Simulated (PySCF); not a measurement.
# CH2BrFO2Si (SMILES O=CO[SiH](F)Br): levels of theory compared

Wanted: a comparison of 6 runs (HF/6-31G*, HF/def2-SVP, B3LYP/6-31G*, PBE0/def2-SVPD, MP2/STO-3G, MP2/pcseg-1) of CH2BrFO2Si. 

The results are computed with PySCF 2.14.0.

**1. Starting point**

CH2BrFO2Si has 8 atoms, charge 0, and is taken as a singlet. SMILES: `O=CO[SiH](F)Br`. Geometry: relaxed at PBE0-D4/def2-TZVP. This is one conformer, not always the lowest.

Bond lengths: O1–C2 1.193 Å, C2–O3 1.341 Å, O3–Si4 1.667 Å, Si4–F5 1.580 Å, Si4–Br6 2.183 Å, C2–H7 1.098 Å, Si4–H8 1.466 Å. Angles: O1–C2–O3 124.2°, C2–O3–Si4 120.8°, O3–Si4–F5 103.0°, O3–Si4–Br6 110.9°, F5–Si4–Br6 108.7°, O1–C2–H7 125.0°, O3–C2–H7 110.8°, O3–Si4–H8 112.3°, F5–Si4–H8 109.4°, Br6–Si4–H8 112.1°.

**2. Energy and gradient at HF/6-31G(d) (spherical functions) (run 1)**

The input, input.py:

```python
# O=CO[SiH](F)Br
from pyscf import gto

system = gto.M(
    atom=[
    ('O', (-0.066700, -1.389300, 1.332000)),
    ('C', (0.909900, -0.951300, 0.804000)),
    ('O', (0.892600, -0.017800, -0.158000)),
    ('Si', (-0.549900, 0.604100, -0.716800)),
    ('F', (-0.103800, 1.472000, -1.959100)),
    ('Br', (-1.455900, 1.923500, 0.767600)),
    ('H', (1.939900, -1.254700, 1.034400)),
    ('H', (-1.474000, -0.443600, -1.160000)),
],
    max_memory=1860,
    basis='6-31g*',
    verbose=3,
    spin=0,
)

mf = system.RHF()
mf.conv_tol = 1e-10
mf.kernel()
if not mf.converged:
    mf = mf.newton().run(mf.mo_coeff, mf.mo_occ)

e_final = mf.e_tot
print('E(%s) = %.9f' % ('HF', e_final))
grad = mf.nuc_grad_method().kernel()
dip = mf.dip_moment()
pop, q = mf.mulliken_pop()
```

Launch:

```console
$ OMP_NUM_THREADS=1 python input.py
```

What it wrote:

```text
converged SCF energy = -3149.38066238932
[... 9 lines left out ...]
Dipole moment(X, Y, Z, Debye):  1.31493, -0.90999, -0.54574
[... 119 lines left out ...]
charge of    7H =     -0.11676
```

Wall time 62 s (1 thread of Intel Xeon at 2.50GHz (Skylake/Cascade Lake), shared host); peak memory 0.26 GiB.

**3. Energy and gradient at HF/def2-SVP (run 2)**

The input, geometry.xyz:

```xyz
8
CH2BrFO2Si
O     -0.066700    -1.389300     1.332000
C      0.909900    -0.951300     0.804000
O      0.892600    -0.017800    -0.158000
Si    -0.549900     0.604100    -0.716800
F     -0.103800     1.472000    -1.959100
Br    -1.455900     1.923500     0.767600
H      1.939900    -1.254700     1.034400
H     -1.474000    -0.443600    -1.160000
```

The input, run.py:

```python
import pyscf.grad
from pyscf import gto, scf

mol = gto.M(
    atom='geometry.xyz',
    spin=0,
    charge=0,
    basis='def2-svp',
    max_memory=1860,
    verbose=4,
)

mf = scf.RHF(mol)
mf.conv_tol = 1e-10
mf.kernel()
if not mf.converged:
    mf = mf.newton().run(mf.mo_coeff, mf.mo_occ)

e_final = mf.e_tot
print('E(%s) = %.9f' % ('HF', e_final))
grad = mf.Gradients().kernel()
mf.analyze()
```

Launch:

```console
$ OMP_NUM_THREADS=1 python run.py
```

What it wrote:

```text
PySCF version 2.14.0

[... 81 lines left out ...]
Nuclear Repulsion Energy =             523.208715758238782
[... 16 lines left out ...]
MO #11  energy= -9.84925212257304  occ= 2
[... 14 lines left out ...]
MO #26  energy= -1.3771231142349   occ= 2
[... 14 lines left out ...]
MO #41  energy= -0.444361740840519 occ= 2
[... 14 lines left out ...]
MO #56  energy= 0.6345555833348    occ= 0
[... 14 lines left out ...]
MO #71  energy= 1.07591999761323   occ= 0
[... 14 lines left out ...]
MO #86  energy= 1.83896570182742   occ= 0
[... 14 lines left out ...]
MO #101 energy= 3.24928942286154   occ= 0
[... 14 lines left out ...]
MO #116 energy= 4.14165070278983   occ= 0
[... 127 lines left out ...]
Dipole moment(X, Y, Z, Debye):  1.17090, -0.77518, -0.34512
```

Wall time 36 s (1 thread of Intel Xeon at 2.50GHz (Skylake/Cascade Lake), shared host); peak memory 0.29 GiB.

Runs 3 to 5 aren't shown in full; the table further down has their settings and results.

**4. Energy and forces at MP2/pcseg-1 (run 6)**

The input, calc.py:

```python
import pyscf.grad
from pyscf import gto, scf, mp

system = gto.M(
    atom='''
O       -0.066700      -1.389300       1.332000
C        0.909900      -0.951300       0.804000
O        0.892600      -0.017800      -0.158000
Si      -0.549900       0.604100      -0.716800
F       -0.103800       1.472000      -1.959100
Br      -1.455900       1.923500       0.767600
H        1.939900      -1.254700       1.034400
H       -1.474000      -0.443600      -1.160000
''',
    basis='pcseg-1',
    max_memory=1860,
    verbose=3,
    spin=0,
)

calc0 = scf.RHF(system)
calc0.conv_tol = 1e-10
calc0.kernel()
if not calc0.converged:
    calc0 = calc0.newton().run(calc0.mo_coeff, calc0.mo_occ)

pt = mp.MP2(calc0, frozen=18).run()
e_final = pt.e_tot
print('Final energy', e_final)
grad = pt.Gradients().kernel()
calc0.analyze()
```

Launch:

```console
$ OMP_NUM_THREADS=1 python calc.py
```

What it wrote:

```text
converged SCF energy = -3149.27314067078
[... 18 lines left out ...]
MO #7   energy= -26.2972508520243  occ= 2
[... 12 lines left out ...]
MO #20  energy= -3.22505202849921  occ= 2
[... 12 lines left out ...]
MO #33  energy= -0.691582848742645 occ= 2
[... 12 lines left out ...]
MO #46  energy= 0.170293811132298  occ= 0
[... 12 lines left out ...]
MO #59  energy= 0.651888749625293  occ= 0
[... 12 lines left out ...]
MO #72  energy= 1.13194653551511   occ= 0
[... 12 lines left out ...]
MO #85  energy= 1.89923705150174   occ= 0
[... 12 lines left out ...]
MO #98  energy= 2.70562042196086   occ= 0
[... 12 lines left out ...]
MO #111 energy= 3.78394406454102   occ= 0
[... 9 lines left out ...]
Dipole moment(X, Y, Z, Debye):  1.17412, -0.85216, -0.33400
```

Run time: 1.7 min. Hardware: 1 thread of Intel Xeon at 2.50GHz (Skylake/Cascade Lake), shared host; peak memory 1.3 GiB.

**5. All runs side by side**

```
run                               level  Cartesian functions  integration grid   energy (Eh)  dipole moment (D) of the reference  HOMO energy (eV)  LUMO energy (eV)  wall time
  1     HF/6-31G* (spherical functions)                   no                 –  -3149.380662                                1.69            -12.05              3.80       62 s
  2                         HF/def2-SVP                   no                 –  -3149.073956                                1.45            -12.09              3.79       36 s
  3  B3LYP/6-31G* (Cartesian functions)                  yes                 5  -3153.123312                                1.32             -8.42             -0.76    2.3 min
  4                      PBE0/def2-SVPD                   no                 5  -3152.085615                                1.11             -8.99             -0.98    3.3 min
  5                          MP2/STO-3G                   no                 –  -3114.852005                                1.88             -9.01              7.94       11 s
  6                         MP2/pcseg-1                   no                 –  -3150.153398                                1.49            -12.22              3.50    1.7 min
```

**6. What came out**

| quantity | value |
| --- | --- |
| run 6: total energy | -3150.15340 Eh |
| run 6: dipole moment (Hartree–Fock density) | 1.49 D |
| run 6: HOMO energy (Hartree–Fock orbitals) | -12.22 eV |
| run 6: LUMO energy (Hartree–Fock orbitals) | 3.50 eV |
| run 6: HOMO–LUMO gap (Hartree–Fock orbitals) | 15.72 eV |
| run 6: correlation energy (18 core orbitals frozen) | -880.3 mEh |
| run 6: largest force on an atom | 1.523 eV/Å |

In words: Over runs 1, 2, 3, 4 the dipole moment (its size) runs from 1.11 D (PBE0/def2-SVPD) to 1.69 D (HF/6-31G*). The two ends differ in method and basis. Over runs 1, 2, 3, 4 the HOMO–LUMO gap runs from 7.66 eV (B3LYP/6-31G*) to 15.88 eV (HF/def2-SVP). Totals of different functionals can't be ranked against each other. In run 5 the basis is minimal, so the values are rough. All runs together took 9.2 min, the longest 3.3 min.
